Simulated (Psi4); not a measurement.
**As2 (SMILES [As]#[As]): M06-2X/def2-SVP (sweep point 3)**

Aim: the vertical ionisation energy of As2 at M06-2X/def2-SVP (sweep point 3), from 2 runs. Input form: a Python script.

Program for the calculation: Psi4 1.11.

7 further runs of the same task are left out: 4 that didn't finish, 3 set aside as unsound or not needed.

## (1) The structure to begin with

The species is As2 (2 atoms), meant as a singlet with charge 0. As SMILES, `[As]#[As]`. Geometry: a GFN2-xTB relaxation, a rough one for these elements and not checked as a minimum.

Bond lengths: As1–As2 2.094 Å.

## (2) A single-point energy at M06-2X/def2-SVP (sweep point 3)

run.py

```python
import psi4

psi4.set_memory(1600000000)
psi4.set_num_threads(1)
psi4.core.set_output_file('psi4.out', False)

geom = psi4.geometry("""
0 1
As     0.000000     0.000000     0.000000
As     0.000000     0.000000     2.093970
units angstrom
symmetry c1
""")

psi4.set_options({
    'basis': 'def2-SVP',
    'puream': True,
    'scf_type': 'pk',
    'dft_radial_points': 35,
    'dft_spherical_points': 110,
})

e = psi4.energy('m06-2x')
print(f'total energy {e:.8f} hartree = {e * 27.211386:.5f} eV')
for k, v in sorted(psi4.core.scalar_variables().items()):
    print(f'{k:45s} {v:18.10f}')
```

The run is started by

```
$ python run.py
```

psi4.out:

```text
[...]
  Running in c1 symmetry.
[...]
  Nuclear repulsion =  275.206417675339196
[...]
  Multiplicity = 1
[...]
  Nalpha       = 33
  Nbeta        = 33
[...]
    Number of basis functions: 64
[...]
   @RKS iter   1: -4469.64456302674898   -5.49484e+00   4.47493e-02 ADIIS/DIIS
[...]
   @RKS iter   7: -4471.19722380723942   -1.11504e-08   3.42883e-07 DIIS
[...]
    Orbital Energies [Eh]
    ---------------------
    Doubly Occupied:
       1A   -428.091224     2A   -428.091173     3A    -54.587428
       4A    -54.587358     5A    -48.822576     6A    -48.822576
       7A    -48.822548     8A    -48.822548     9A    -48.821361
      10A    -48.821186    11A     -7.280168    12A     -7.280009
      13A     -5.334880    14A     -5.334880    15A     -5.334746
      16A     -5.334746    17A     -5.332653    18A     -5.331413
      19A     -1.860120    20A     -1.855853    21A     -1.855755
      22A     -1.855382    23A     -1.855382    24A     -1.855045
      25A     -1.854949    26A     -1.850144    27A     -1.850144
      28A     -1.846383    29A     -0.738484    30A     -0.532502
      31A     -0.329148    32A     -0.311200    33A     -0.311200
[...]
  @RKS Final Energy: -4471.19722380723942
   => Energetics <=
    Nuclear Repulsion Energy =            275.2064176753391962
    One-Electron Energy =               -6779.5198841863111738
    Two-Electron Energy =                2111.4204874031775034
    DFT Exchange-Correlation Energy =     -78.3042446994451922
    Empirical Dispersion Energy =           0.0000000000000000
    VV10 Nonlocal Energy =                  0.0000000000000000
    Total Energy =                      -4471.1972238072394248
[...]
 Multipole Moments:
 ------------------------------------------------------------------------------------
     Multipole            Electronic (a.u.)      Nuclear  (a.u.)        Total (a.u.)
 ------------------------------------------------------------------------------------
 L = 1.  Multiply by 2.5417464519 to convert [e a0] to [Debye]
 Dipole X            :         -0.0000000            0.0000000           -0.0000000
 Dipole Y            :         -0.0000000            0.0000000           -0.0000000
 Dipole Z            :         -0.0000000            0.0000000           -0.0000000
 Magnitude           :                                                    0.0000000
[...]
```

The script printed:

```text
total energy -4471.19722381 hartree = -121667.47354 eV
CURRENT ENERGY                                  -4471.1972238072
CURRENT REFERENCE ENERGY                        -4471.1972238072
DD SOLVATION ENERGY                                 0.0000000000
DFT FUNCTIONAL TOTAL ENERGY                     -4471.1972238072
DFT TOTAL ENERGY                                -4471.1972238072
DFT VV10 ENERGY                                     0.0000000000
DFT XC ENERGY                                     -78.3042446994
GRID ELECTRONS ALPHA                               33.0000910140
GRID ELECTRONS BETA                                33.0000910140
GRID ELECTRONS TOTAL                               66.0001820280
NUCLEAR REPULSION ENERGY                          275.2064176753
ONE-ELECTRON ENERGY                             -6779.5198841863
PCM POLARIZATION ENERGY                             0.0000000000
PE ENERGY                                           0.0000000000
SCF ITERATION ENERGY                            -4471.1972238072
SCF ITERATIONS                                      7.0000000000
SCF TOTAL ENERGY                                -4471.1972238072
TWO-ELECTRON ENERGY                              2111.4204874032
XC GRID RADIAL POINTS                              35.0000000000
XC GRID SPHERICAL POINTS                          110.0000000000
XC GRID TOTAL POINTS                             7058.0000000000
```

Wall time 3.6 s (1 thread of Intel Xeon Platinum 8488C (Sapphire Rapids), shared host); peak memory 0.26 GiB.

## (3) The doublet cation at the same level

run.py

```python
import psi4

psi4.set_memory('1600 MB')
psi4.set_num_threads(1)
psi4.set_output_file('psi4.out', False)

molecule = psi4.geometry("""
1 2
As     0.000000     0.000000     0.000000
As     0.000000     0.000000     2.093970
symmetry c1
""")

psi4.set_options({
    'basis': 'def2-SVP',
    'reference': 'uks',
    'puream': True,
    'scf_type': 'pk',
    'dft_radial_points': 35,
    'dft_spherical_points': 110,
    'maxiter': 150,
})

e_tot = psi4.energy("m06-2x")
print('E =', round(e_tot, 9))
```

The run is started by

```
$ python run.py
```

psi4.out:

```text
[...]
  Running in c1 symmetry.
[...]
  Nuclear repulsion =  275.206417675339196
[...]
  Multiplicity = 2
[...]
  Nalpha       = 33
  Nbeta        = 32
[...]
    Number of basis functions: 64
[...]
   @UKS iter   1: -4469.45530331029022   -5.30558e+00   4.41118e-02 ADIIS/DIIS
[...]
   @UKS iter  14: -4470.84396945473782   -8.94388e-08   8.63326e-07 DIIS
[...]
   @S^2 Observed:                7.539635217E-01
[...]
    Orbital Energies [Eh]
    ---------------------
    Alpha Occupied:
       1A   -428.371735     2A   -428.371684     3A    -54.867237
       4A    -54.867167     5A    -49.104432     6A    -49.104404
       7A    -49.101515     8A    -49.101487     9A    -49.100464
      10A    -49.100290    11A     -7.560124    12A     -7.559956
      13A     -5.620310    14A     -5.620181    15A     -5.611057
      16A     -5.610925    17A     -5.609674    18A     -5.608435
      19A     -2.141218    20A     -2.137546    21A     -2.137235
      22A     -2.136933    23A     -2.136102    24A     -2.133244
      25A     -2.132230    26A     -2.130244    27A     -2.124943
      28A     -2.122503    29A     -1.027323    30A     -0.799189
      31A     -0.594228    32A     -0.583533    33A     -0.568932
[...]
  @UKS Final Energy: -4470.84396945473782
   => Energetics <=
    Nuclear Repulsion Energy =            275.2064176753391962
    One-Electron Energy =               -6761.2645398701761223
    Two-Electron Energy =                2093.3871981988509106
    DFT Exchange-Correlation Energy =     -78.1730454587524122
    Empirical Dispersion Energy =           0.0000000000000000
    VV10 Nonlocal Energy =                  0.0000000000000000
    Total Energy =                      -4470.8439694547378167
[...]
 Multipole Moments:
 ------------------------------------------------------------------------------------
     Multipole            Electronic (a.u.)      Nuclear  (a.u.)        Total (a.u.)
 ------------------------------------------------------------------------------------
 L = 1.  Multiply by 2.5417464519 to convert [e a0] to [Debye]
 Dipole X            :         -0.0000000            0.0000000           -0.0000000
 Dipole Y            :         -0.0000000            0.0000000           -0.0000000
 Dipole Z            :         -0.0000000            0.0000000           -0.0000000
 Magnitude           :                                                    0.0000000
[...]
```

On the terminal:

```text
E = -4470.843969455
```

Run time: 5.1 s. Hardware: 1 thread of Intel Xeon Platinum 8488C (Sapphire Rapids), shared host; peak memory 0.26 GiB.

## (4) Outcome

At M06-2X/def2-SVP (sweep point 3):

```
                                          quantity           value
                         singlet As2: total energy  -4471.19722 Eh
                        singlet As2: dipole moment          0.00 D
                          singlet As2: HOMO energy        -8.47 eV
                          singlet As2: LUMO energy        -1.93 eV
                        singlet As2: HOMO–LUMO gap         6.54 eV
                      doublet cation: total energy  -4470.84397 Eh
doublet cation: HOMO energy (highest over α and β)       -15.09 eV
 doublet cation: LUMO energy (lowest over α and β)       -10.96 eV
                              doublet cation: ⟨S²⟩           0.754
vertical ionisation energy (to the doublet cation)        9.613 eV
```

**Reading.** Removing an electron at fixed nuclei costs 9.61 eV (927 kJ/mol). The negative HOMO energy of the first species, 8.47 eV, lies 1.14 eV below that difference.
